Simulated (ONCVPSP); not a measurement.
# Pseudopotential generation for Fe: ONCV, PBE

Task: generate the file, and judge it by its errors in other configurations, its logarithmic derivatives, its ghosts and its cutoff.

Method: ONCVPSP 4.0.1.1 (patched build), PBE, scalar-relativistic.

### 1 Starting point

The settings as typed:

```
element                 : iron (Fe, Z = 26)
type                    : optimised norm-conserving Vanderbilt (ONCV)
frozen core             : [Ne]
valence charge          : 16
reference configuration : 3s2 3p6 3d6 4s2
partial waves           : 3s+4s: rc 1.15 bohr, ncon 4, nbas 7, qcut 13.4 1/bohr, 2 projectors; 3p: rc 0.85 bohr, ncon 5, nbas 10, qcut 10.2 1/bohr, 2 projectors, debl 2.5 Ha; 3d: rc 1.60 bohr, ncon 4, nbas 9, qcut 9.2 1/bohr, 2 projectors, debl 1.7 Ha
local potential         : polynomial inside 0.80 bohr (lpopt 1, dvloc0 0 Ha)
core correction         : polynomial model core, fcfact 0.75
```

The outer shells as boxes (Hund's rule for the drawing; the calculation is spin-unpolarised):

```
[Ne] core
3s [↑↓]
3p [↑↓][↑↓][↑↓]
3d [↑↓][↑ ][↑ ][↑ ][↑ ]
4s [↑↓]
```

An earlier all-electron run gives the scale for the radii.

All-electron outer shells of the reference configuration (PBE, scalar-relativistic, ld1.x):

```csv
shell,level (eV),outermost node (bohr),outermost maximum (bohr)
2p,-698.45,–,0.18
3s,-94.02,0.33,0.70
3p,-60.04,0.30,0.72
3d,-7.50,–,0.71
4s,-5.29,1.00,2.41
4p,-1.33,1.10,3.33
```

### 2 Generating the potential

File Fe.dat:

```
# ATOM AND REFERENCE CONFIGURATION
# atsym  z   nc   nv     iexc    psfile
  Fe 26.00    3    4        4      upf
#
#   n    l    f
    1    0    2.00
    2    0    2.00
    2    1    6.00
    3    0    2.00
    3    1    6.00
    3    2    6.00
    4    0    2.00
#
# PSEUDOPOTENTIAL AND OPTIMIZATION
# lmax
    2
#
#   l,   rc,      ep,       ncon, nbas, qcut
    0    1.15    0.00    4    7   13.40
    1    0.85    0.00    5   10   10.20
    2    1.60    0.00    4    9    9.20
#
# LOCAL POTENTIAL
# lloc, lpopt,  rc(5),   dvloc0
    4    1    0.80    0.00
#
# VANDERBILT-KLEINMAN-BYLANDER PROJECTORs
# l, nproj, debl
    0    2    1.60
    1    2    2.50
    2    2    1.70
#
# MODEL CORE CHARGE
# icmod, fcfact, rcfact
    1    0.75    0.00
#
# LOG DERIVATIVE ANALYSIS
# epsh1, epsh2, depsh
   -5.00    5.00    0.04
#
# OUTPUT GRID
# rlmax, drl
    6.00    0.01
#
# TEST CONFIGURATIONS
# ncnf
    4
# nvcnf
#   n    l    f
    4
    3    0    2.00
    3    1    6.00
    3    2    6.00
    4    0    1.00
#
    4
    3    0    2.00
    3    1    6.00
    3    2    6.00
    4    0    0.00
#
    4
    3    0    2.00
    3    1    6.00
    3    2    5.00
    4    0    0.00
#
    5
    3    0    2.00
    3    1    6.00
    3    2    5.00
    4    0    2.00
    4    1    1.00
#
```

Run with:

```
$ oncvpsp.x < Fe.dat > Fe.out
```

The output, Fe.out (without the consistency checks and plot data):

```text
ONCVPSP  (Optimized Norm-Conservinng Vanderbilt PSeudopotential)
scalar-relativistic version 4.0.1.1, modified

#   n    l    f        energy (Ha)
    1    0    2.00    -2.5720573E+02
    2    0    2.00    -3.0124388E+01
    2    1    6.00    -2.5667700E+01
    3    0    2.00    -3.4550910E+00
    3    1    6.00    -2.2065344E+00
    3    2    6.00    -2.7580115E-01
    4    0    2.00    -1.9448241E-01

Reference configufation results
  iterations    29
  all-electron total energy (Ha)   -1.27244976D+03

Begin loop to  construct optimized pseudo wave functions
and semi-local pseudopoentials for all angular momenta

Calculating optimized projector #   1

 for l=   0

    Fraction of norm inside rc  0.870579
    Optimizing pswf for qcut=  13.41 a_B^-1,  ecut=  89.92 Ha
    Residual kinetic energy error=  9.26D-08 Ha

    Energy error per electron        Cutoff
         Ha          eV             Ha
         0.01000     0.27211       41.32
         0.00100     0.02721       53.88
         0.00010     0.00272       64.28
         0.00001     0.00027       73.33

Calculating optimized projector #   2

 for l=   0

    Fraction of norm inside rc  0.029747
    Optimizing pswf for qcut=  13.41 a_B^-1,  ecut=  89.92 Ha
    Residual kinetic energy error=  7.37D-09 Ha

    Energy error per electron        Cutoff
         Ha          eV             Ha
         0.01000     0.27211       27.39
         0.00100     0.02721       43.02
         0.00010     0.00272       55.92
         0.00001     0.00027       66.57

   Wellstate for l =  1  n =  4
     eigenvalue =   0.2935
     asymptotic potential =   0.7935
     half-point radius =  3.1662

Calculating optimized projector #   1

 for l=   1

    Fraction of norm inside rc  0.551473
    Optimizing pswf for qcut=  10.19 a_B^-1,  ecut=  51.96 Ha
    Residual kinetic energy error=  1.33D-03 Ha

    Energy error per electron        Cutoff
         Ha          eV             Ha
         0.01000     0.27211       24.43
         0.00100     0.02721       57.02
         0.00010     0.00272      388.62
         0.00001     0.00027      465.86

Calculating optimized projector #   2

 for l=   1

    Fraction of norm inside rc  0.047359
    Optimizing pswf for qcut=  10.19 a_B^-1,  ecut=  51.96 Ha
    Residual kinetic energy error=  1.80D-04 Ha

    Energy error per electron        Cutoff
         Ha          eV             Ha
         0.01000     0.27211       19.48
         0.00100     0.02721       26.88
         0.00010     0.00272       61.80
         0.00001     0.00027      464.92

   Wellstate for l =  2  n =  5
     eigenvalue =   1.4242
     asymptotic potential =   1.9242
     half-point radius =  4.3531

Calculating optimized projector #   1

 for l=   2

    Fraction of norm inside rc  0.808272
    Optimizing pswf for qcut=   9.21 a_B^-1,  ecut=  42.37 Ha
    Residual kinetic energy error=  2.36D-05 Ha

    Energy error per electron        Cutoff
         Ha          eV             Ha
         0.01000     0.27211       30.21
         0.00100     0.02721       35.51
         0.00010     0.00272       39.54
         0.00001     0.00027       66.62

Calculating optimized projector #   2

 for l=   2

    Fraction of norm inside rc  0.081625
    Optimizing pswf for qcut=   9.21 a_B^-1,  ecut=  42.37 Ha
    Residual kinetic energy error=  5.46D-05 Ha

    Energy error per electron        Cutoff
         Ha          eV             Ha
         0.01000     0.27211       29.27
         0.00100     0.02721       35.92
         0.00010     0.00272       41.19
         0.00001     0.00027       78.27

Construct Vanderbilt / Kleinmman-Bylander projectors

B matrix Hermiticity error, ll=   0
   1   2    3.1132E-04

  Orthonormal projector coefficients  2.0315E+01  2.0201E+00

B matrix Hermiticity error, ll=   1
   1   2    2.9812E-04

  Orthonormal projector coefficients  1.3150E+01  3.7354E+00

B matrix Hermiticity error, ll=   2
   1   2   -1.3076E-04

  Orthonormal projector coefficients -4.3189E+00 -2.4878E+00

Model core correction analysis
  based on d2Exc/dn_idn_j

d2excae - all-electron derivatives

   -4.309753D-02   -3.978106D-02   -2.802203D-02   -1.627022D-03
   -3.980640D-02   -3.793409D-02   -2.737723D-02   -1.572679D-03
   -2.820570D-02   -2.758739D-02   -2.319194D-02   -1.450512D-03
   -1.917214D-03   -1.986096D-03   -2.041849D-03   -3.755702D-04

d2excps - pseudofunction derivatives with no core correction

   -4.465285D-02   -4.199797D-02   -2.888960D-02   -1.884308D-03
   -4.202322D-02   -3.979518D-02   -2.830790D-02   -1.837781D-03
   -2.907304D-02   -2.851789D-02   -2.462167D-02   -1.290798D-03
   -2.174470D-03   -2.251162D-03   -1.882120D-03   -3.715818D-04

rms 2nd derivative error    1.154248E-03

Polynomial model core charge

d2excps - pseudofunction derivatives with core correction

   -4.207673D-02   -3.957456D-02   -2.865440D-02   -1.687942D-03
   -3.959980D-02   -3.757811D-02   -2.808774D-02   -1.653431D-03
   -2.883777D-02   -2.829768D-02   -2.472070D-02   -1.262096D-03
   -1.978076D-03   -2.066787D-03   -1.853416D-03   -3.574902D-04

rms 2nd derivative error    5.858587E-04

Pseudoatom total energy -121.001266

Diagnostic tests using Vanderbilt-Kleinman-Bylander pseudopotentials
  1 or more projectors used as specified by nproj input data

   l    rcore       rmatch      e in        delta e   norm test  slope test

   0   1.1526122   1.1876080  -3.4550910  -0.0000021   1.0001771   1.0001834
   0   1.1526122   1.1876080  -0.1944824   0.0000074   1.0000763   1.0000630

   1   0.8546419   0.8805906  -2.2065344  -0.0000489   1.0001721   1.0002485
   1   0.8546419   0.8805906   0.2934656   0.0000325   1.0004116   1.0004116

   2   1.6016667   1.6502967  -0.2758012  -0.0000025   1.0000925   1.0000999
   2   1.6016667   1.6502967   1.4241988   0.0000229   1.0001777   1.0001777

 Testing for bound ghosts
   n   l    E NL Schr. Eq   E Basis Diag.   E Cutoff

   1   0       -3.455093       -3.455068    142.42
   2   0       -0.194475        0.088840    142.42

   2   1       -2.206583       -2.199688    683.45

   3   2       -0.275804       -0.274129    172.88

 Testing for highly-localized positive-energy ghosts
       l    <radius>/rc     E Basis Diag.   E Cutoff

Test configuration 0

   n   l     f        eae           eps        diff
   1   0  2.0000 -257.20572988
   2   0  2.0000  -30.12438750
   2   1  6.0000  -25.66770032
   3   0  2.0000   -3.45509099   -3.45509309   -2.11D-06
   3   1  6.0000   -2.20653441   -2.20658328   -4.89D-05
   3   2  6.0000   -0.27580115   -0.27580367   -2.51D-06
   4   0  2.0000   -0.19448241   -0.19447504    7.38D-06

    Total energies and differences
      AE_ref= -1.27244976D+03  AE_tst= -1.27244976D+03  dif=  0.00D+00
      PS_ref= -1.21001266D+02  PS_tst= -1.21001266D+02  dif= -7.25D-13
      PSP excitation error=  7.25D-13

Test configuration 1

   n   l     f        eae           eps        diff
   1   0  2.0000 -257.52143923
   2   0  2.0000  -30.43309633
   2   1  6.0000  -25.97699549
   3   0  2.0000   -3.76841372   -3.76877837   -3.65D-04
   3   1  6.0000   -2.52035344   -2.52061446   -2.61D-04
   3   2  6.0000   -0.58637748   -0.58703154   -6.54D-04
   4   0  1.0000   -0.45307640   -0.45292000    1.56D-04

    Total energies and differences
      AE_ref= -1.27244976D+03  AE_tst= -1.27212896D+03  dif=  3.21D-01
      PS_ref= -1.21001266D+02  PS_tst= -1.20680508D+02  dif=  3.21D-01
      PSP excitation error=  4.10D-05

Test configuration 2

   n   l     f        eae           eps        diff
   1   0  2.0000 -257.89188151
   2   0  2.0000  -30.79313517
   2   1  6.0000  -26.33789794
   3   0  2.0000   -4.13325749   -4.13439508   -1.14D-03
   3   1  6.0000   -2.88533696   -2.88614590   -8.09D-04
   3   2  6.0000   -0.94508788   -0.94679767   -1.71D-03

    Total energies and differences
      AE_ref= -1.27244976D+03  AE_tst= -1.27153351D+03  dif=  9.16D-01
      PS_ref= -1.21001266D+02  PS_tst= -1.20085266D+02  dif=  9.16D-01
      PSP excitation error=  2.49D-04

Test configuration 3

   n   l     f        eae           eps        diff
   1   0  2.0000 -258.60395753
   2   0  2.0000  -31.52836909
   2   1  6.0000  -27.07108001
   3   0  2.0000   -4.82036848   -4.81867261    1.70D-03
   3   1  6.0000   -3.56325652   -3.56183873    1.42D-03
   3   2  5.0000   -1.58812892   -1.58259987    5.53D-03

    Total energies and differences
      AE_ref= -1.27244976D+03  AE_tst= -1.27027584D+03  dif=  2.17D+00
      PS_ref= -1.21001266D+02  PS_tst= -1.18828555D+02  dif=  2.17D+00
      PSP excitation error=  1.21D-03

Test configuration 4

   n   l     f        eae           eps        diff
   1   0  2.0000 -257.49350840
   2   0  2.0000  -30.44077233
   2   1  6.0000  -25.98141294
   3   0  2.0000   -3.73500298   -3.73122174    3.78D-03
   3   1  6.0000   -2.47907005   -2.47603693    3.03D-03
   3   2  5.0000   -0.51833281   -0.51156126    6.77D-03
   4   0  2.0000   -0.27516960   -0.27553771   -3.68D-04
   4   1  1.0000   -0.09650826   -0.09655888   -5.06D-05

    Total energies and differences
      AE_ref= -1.27244976D+03  AE_tst= -1.27212830D+03  dif=  3.21D-01
      PS_ref= -1.21001266D+02  PS_tst= -1.20682519D+02  dif=  3.19D-01
      PSP excitation error=  2.71D-03
```

It took 5.2 s on 1 thread of Neoverse-V1, shared host.

Partial waves on a coarse radial grid (AE all-electron, PS pseudo):

| r (bohr) | 3s AE | 3s PS |
| --- | --- | --- |
| 0.080 | -0.0422 | 0.0731 |
| 0.160 | -0.6300 | 0.1768 |
| 0.240 | -0.5157 | 0.3280 |
| 0.320 | -0.0484 | 0.5231 |
| 0.400 | 0.4533 | 0.7383 |
| 0.480 | 0.8471 | 0.9403 |
| 0.560 | 1.0976 | 1.0977 |
| 0.640 | 1.2178 | 1.1904 |
| 0.720 | 1.2393 | 1.2148 |
| 0.800 | 1.1939 | 1.1798 |
| 0.880 | 1.1079 | 1.1021 |
| 0.960 | 1.0012 | 0.9995 |
| 1.040 | 0.8872 | 0.8869 |
| 1.120 | 0.7746 | 0.7745 |
| 1.200 | 0.6686 | 0.6685 |
| 1.280 | 0.5718 | 0.5717 |
| 1.360 | 0.4856 | 0.4855 |
| 1.440 | 0.4099 | 0.4098 |
| 1.520 | 0.3443 | 0.3442 |
| 1.600 | 0.2881 | 0.2880 |
| 1.680 | 0.2402 | 0.2401 |
| 1.760 | 0.1997 | 0.1997 |
| 1.840 | 0.1657 | 0.1656 |
| 1.920 | 0.1371 | 0.1371 |
| 2.000 | 0.1133 | 0.1133 |
| 2.080 | 0.0935 | 0.0935 |

Densities times 4π (e/bohr³); a dash where the program caps the true core:

| r (bohr) | pseudo valence | true core | model core |
| --- | --- | --- | --- |
| 0.080 | 3.068 | – | 501.1 |
| 0.240 | 15 | 496.7 | 302.9 |
| 0.400 | 31.42 | 52.72 | 52.55 |
| 0.560 | 38.96 | 4.399 | 4.399 |
| 0.720 | 32.86 | 0.346 | 0.346 |
| 0.880 | 20.58 | 0.02687 | 0.02687 |
| 1.040 | 10.93 | 0.0021 | 0.0021 |
| 1.200 | 5.458 | 0.0001666 | 0.0001666 |
| 1.360 | 2.829 | 1.344e-05 | 1.344e-05 |
| 1.520 | 1.608 | 1.075e-06 | 1.075e-06 |
| 1.680 | 0.9949 | 1e-07 | 1e-07 |
| 1.840 | 0.6617 | 0 | 0 |
| 2.000 | 0.468 | 0 | 0 |

### 3 Transferability, from the output's test configurations

Excitation and ionisation energies from 3s2 3p6 3d6 4s2, with the error of the potential.

```csv
valence configuration,charge,ΔE all-electron (eV),error AE − PS (meV)
3s2 3p6 3d6 4s1,+1,8.729,+1.1
3s2 3p6 3d6 4s0,+2,24.932,+6.8
3s2 3p6 3d5 4s0,+3,59.155,+33
3s2 3p6 3d5 4s2 4p1,0,8.747,+74
```

### 4 Does it scatter like the atom?

Taken from the files of the generation run. The phase is arctan(r·R′/R) of the radial function R, unwrapped, with energies in Ha. A pole is an energy at which the radial function vanishes at the test radius. The pseudo phase is shifted by a multiple of π to meet the all-electron one at the reference energy. Levels narrower than the energy grid can be missing from the poles. The last column is the largest difference on the grid between −0.5 and +0.5 Ha.

| channel | radius (bohr) | reference (Ha) | poles AE | poles PS | window around the reference with phases within 0.05 rad (Ha) | largest difference near zero (rad) |
| --- | --- | --- | --- | --- | --- | --- |
| s | 1.17 | -0.19 | -1.97 | -1.97 | the whole range | 0.000 |
| p | 0.86 | -2.21 | 4.05 | 4.05 | the whole range | 0.000 |
| d | 1.62 | -0.28 | 0.20 | 0.20 | the whole range | 0.000 |

Phases (rad) along the scan:

| E (Ha) | s AE | s PS | p AE | p PS |
| --- | --- | --- | --- | --- |
| -4.96 | 0.085 | 0.085 | 0.011 | 0.011 |
| -4.48 | -0.528 | -0.528 | -0.220 | -0.220 |
| -4.00 | -0.984 | -0.984 | -0.447 | -0.447 |
| -3.52 | -1.240 | -1.240 | -0.649 | -0.649 |
| -3.04 | -1.389 | -1.389 | -0.817 | -0.817 |
| -2.56 | -1.486 | -1.486 | -0.953 | -0.953 |
| -2.08 | -1.557 | -1.557 | -1.062 | -1.062 |
| -1.60 | -1.613 | -1.613 | -1.149 | -1.149 |
| -1.12 | -1.660 | -1.660 | -1.220 | -1.220 |
| -0.64 | -1.702 | -1.702 | -1.278 | -1.278 |
| -0.16 | -1.744 | -1.743 | -1.328 | -1.328 |
| 0.32 | -1.785 | -1.785 | -1.369 | -1.369 |
| 0.80 | -1.831 | -1.831 | -1.406 | -1.406 |
| 1.28 | -1.881 | -1.881 | -1.438 | -1.438 |
| 1.76 | -1.942 | -1.942 | -1.466 | -1.466 |
| 2.24 | -2.017 | -2.017 | -1.491 | -1.491 |
| 2.72 | -2.116 | -2.116 | -1.514 | -1.514 |
| 3.20 | -2.252 | -2.253 | -1.536 | -1.536 |
| 3.68 | -2.447 | -2.449 | -1.556 | -1.556 |
| 4.16 | -2.729 | -2.732 | -1.575 | -1.575 |
| 4.64 | -3.099 | -3.104 | -1.593 | -1.593 |

### 5 Convergence and ghost test

From the same output: the cutoffs (Ha) at which the residual kinetic energy of the hardest occupied pseudo-wave falls to 1 and 0.1 mHa per electron are 57 Ha and 389 Ha.

The program's own ghost test: no bound ghost flagged; no localised positive-energy state flagged.

Cutoff (Ha) at which the first wave of each channel reaches a given error (Ha per electron):

| error | s | p | d |
| --- | --- | --- | --- |
| 1.0e-02 | 41.3 | 24.4 | 30.2 |
| 3.2e-03 | 48.0 | 30.9 | 33.0 |
| 1.0e-03 | 53.9 | 57.0 | 35.5 |
| 3.2e-04 | 59.3 | 173.0 | 37.6 |
| 1.0e-04 | 64.3 | 388.6 | 39.5 |
| 3.2e-05 | 69.0 | 436.4 | 42.8 |
| 1.0e-05 | 73.3 | 465.9 | 66.6 |

### 6 Summary of results

| quantity | value |
| --- | --- |
| cutoffs for 1 and 0.1 mHa per electron, occupied waves | 57 Ha and 389 Ha |
| bound ghosts | none found |
| GHOST(+) flags | none at low energy |
| largest test error (AE − PS) | +74 meV, for 3s2 3p6 3d5 4s2 4p1 |
| largest phase difference near zero energy, channels read | 0.000 rad |
| rms error of d²Exc/dn², without and with the model core | 1.15 and 0.59 mHa |

**Reading.** By total energies transferability is fair: the largest error is 74 meV on 8.7 eV, for 3s2 3p6 3d5 4s2 4p1. By its cutoff, 57 Ha for the looser tolerance, it is hard. The tighter tolerance needs 389 Ha, and converged work needs a cutoff nearer that. It is free of bound ghosts as far as tested. Near zero energy the phases of the channels with partial waves agree within 0.001 rad. All of this concerns the isolated atom, not yet a solid.
